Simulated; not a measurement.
This script for a geometry optimisation of C2H8AlNSi, SMILES C[Si]1(N)[CH2][AlH]1 with the Python package of the program (0.2.0) holds a mistake.

Script `opt_c2h8alnsi.py`:
```python
# -*- coding: utf-8 -*-
"""Minimum-energy structure of C2H8AlNSi."""

import dft as az
import numpy as np


def main():
    geometry_ang = [
        ("C", (-1.3384, 0.0176, 1.1914)),
        ("Si", (0.1061, 0.3173, 0.0938)),
        ("N", (-0.0399, 1.6518, -1.1092)),
        ("C", (0.6748, -1.2523, -0.7613)),
        ("Al", (2.1779, -0.8636, 0.3331)),
        ("H", (-2.2613, -0.1776, 0.5454)),
        ("H", (-1.1626, -0.763, 1.8952)),
        ("H", (-1.5592, 1.011, 1.7372)),
        ("H", (-0.2169, 2.5348, -0.5125)),
        ("H", (-0.8421, 1.452, -1.6634)),
        ("H", (0.7442, -1.1559, -1.83)),
        ("H", (0.0311, -2.1357, -0.4116)),
        ("H", (3.7066, -0.6711, 0.5068)),
    ]
    system = az.Crystal.molecule()
    for symbol, xyz in geometry_ang:
        system = system.atom(symbol, xyz)

    base = (
        system.calculation()
        .basis(gaussian="cc-pVDZ")
        .functional("b3lyp")
        .stress()
    )
    symbols = [site.symbol for site in system.cartesian_sites]
    start = np.array([site.position_ang for site in system.cartesian_sites], dtype=float)
    def progress(event):
        if event["event"] == "relax_step":
            row = event["data"]
            print(f"step {row['step']:3d}  E = {row['lagrangian_ev']:.6f} eV  largest force component {row['allowed_force_max_ev_ang']:.4f} eV/A")


    report = base.relax(force_tolerance=0.01, max_steps=30).session().plan().execute(on_event=progress).report
    end = np.array(report["positions_ang"])

    print(f"E = {report['free_energy_ev']:.6f} eV = {report['free_energy_ev'] / 27.211386246:.7f} Ha")
    print("converged:", report["converged"], " doubts:", report["published_state_doubts"] or "none")

    print("final positions (A) and the move of each atom")
    for symbol, xyz, old in zip(symbols, end, start):
        print(f"{symbol:2s} {xyz[0]:10.5f} {xyz[1]:10.5f} {xyz[2]:10.5f}   {np.linalg.norm(xyz - old):7.4f}")


if __name__ == "__main__":
    main()
```

Running `python opt_c2h8alnsi.py` prints:
```text
Traceback (most recent call last):
  File "opt_c2h8alnsi.py", line 54, in <module>
    main()
    ~~~~^^
  File "opt_c2h8alnsi.py", line 42, in main
    report = base.relax(force_tolerance=0.01, max_steps=30).session().plan().execute(on_event=progress).report
             ~~~~~~~~~~~~~~~~~~~~~~~~~~~~~~~~~~~~~~~~~~~~~~~~~~~~~~^^
  ...
dft.RefusalError: invalid value for `basis.gaussian`: such a run doesn't read output.stress; remove what it names
```
(Library frames cut from the traceback.)

Find the fault and give the corrected script.

The fault: a molecule has no stress. The cap on steps that the faulty run carried goes too. The change:

```diff
--- before
+++ after
@@ -31,3 +31,2 @@
         .functional("b3lyp")
-        .stress()
     )
@@ -41,3 +40,3 @@
 
-    report = base.relax(force_tolerance=0.01, max_steps=30).session().plan().execute(on_event=progress).report
+    report = base.relax(force_tolerance=0.01).session().plan().execute(on_event=progress).report
     end = np.array(report["positions_ang"])
```

After the fix:

Output of `python opt_c2h8alnsi.py`:
```text
step   1  E = -18168.674434 eV  largest force component 2.6095 eV/A
step   2  E = -18169.276049 eV  largest force component 1.0190 eV/A
step   3  E = -18169.362417 eV  largest force component 0.4535 eV/A
step   4  E = -18169.381161 eV  largest force component 0.2419 eV/A
step   5  E = -18169.389888 eV  largest force component 0.1985 eV/A
step   6  E = -18169.394190 eV  largest force component 0.1245 eV/A
step   7  E = -18169.397294 eV  largest force component 0.0465 eV/A
step   8  E = -18169.399670 eV  largest force component 0.0875 eV/A
step   9  E = -18169.401978 eV  largest force component 0.1216 eV/A
step  10  E = -18169.403291 eV  largest force component 0.0803 eV/A
step  11  E = -18169.404085 eV  largest force component 0.0370 eV/A
step  12  E = -18169.404415 eV  largest force component 0.0366 eV/A
step  13  E = -18169.404997 eV  largest force component 0.0298 eV/A
step  14  E = -18169.405763 eV  largest force component 0.0387 eV/A
step  15  E = -18169.410550 eV  largest force component 0.1798 eV/A
step  16  E = -18169.427981 eV  largest force component 0.3170 eV/A
step  17  E = -18169.481559 eV  largest force component 0.3705 eV/A
step  18  E = -18169.591070 eV  largest force component 0.4080 eV/A
step  19  E = -18169.718482 eV  largest force component 0.4594 eV/A
step  20  E = -18169.830091 eV  largest force component 0.5304 eV/A
step  21  E = -18169.863549 eV  largest force component 0.3418 eV/A
step  22  E = -18169.897329 eV  largest force component 0.3320 eV/A
step  23  E = -18169.910330 eV  largest force component 0.3536 eV/A
step  24  E = -18169.921250 eV  largest force component 0.1835 eV/A
step  25  E = -18169.926827 eV  largest force component 0.1148 eV/A
step  26  E = -18169.930051 eV  largest force component 0.1112 eV/A
step  27  E = -18169.934057 eV  largest force component 0.0962 eV/A
step  28  E = -18169.932679 eV  largest force component 0.3867 eV/A
step  29  E = -18169.938358 eV  largest force component 0.1697 eV/A
step  30  E = -18169.944184 eV  largest force component 0.2312 eV/A
step  31  E = -18169.938086 eV  largest force component 0.5801 eV/A
step  32  E = -18169.950571 eV  largest force component 0.2238 eV/A
step  33  E = -18169.957407 eV  largest force component 0.1999 eV/A
step  34  E = -18169.964962 eV  largest force component 0.1969 eV/A
step  35  E = -18169.967139 eV  largest force component 0.2526 eV/A
step  36  E = -18169.970774 eV  largest force component 0.1590 eV/A
step  37  E = -18169.970981 eV  largest force component 0.0868 eV/A
step  38  E = -18169.973654 eV  largest force component 0.0257 eV/A
step  39  E = -18169.974053 eV  largest force component 0.0241 eV/A
step  40  E = -18169.974282 eV  largest force component 0.0097 eV/A
step  41  E = -18169.974325 eV  largest force component 0.0038 eV/A
E = -18169.974604 eV = -667.7342507 Ha
converged: True  doubts: none
final positions (A) and the move of each atom
C    -1.77127    0.04526    0.74369    0.6234
Si    0.09215   -0.14935    1.26783    1.2634
N     0.71677    1.34674   -0.13568    1.2702
C     0.64226   -1.44002   -0.17543    0.6161
Al    1.68695   -0.05235   -1.01003    1.6441
H    -1.94209    0.07048   -0.35124    0.9836
H    -2.33232   -0.82227    1.13786    1.3947
H    -2.22649    0.94749    1.18986    0.8654
H     1.20203    2.16832    0.23411    1.6447
H    -0.13291    1.69750   -0.59100    1.3089
H    -0.23219   -1.79809   -0.75013    1.5912
H     1.22826   -2.31713    0.14691    1.3334
H     3.08915    0.26872   -1.69184    2.4695
```

Caveats:
- Total energies depend on the basis set; only differences at equal settings carry meaning.
- The end point is the stationary point reached from this start; no frequency run checks that it is a minimum, and the basis set is modest.
- b3lyp holds the VWN-RPA fit, as in Gaussian; the form of ORCA and Turbomole is b3lyp5.
- The bonding changed during the relaxation, so the end is another isomer than the start names.
- Run time: 5.6 min on 1 thread of Arm Neoverse V1 (shared host), peak memory 0.36 GiB.
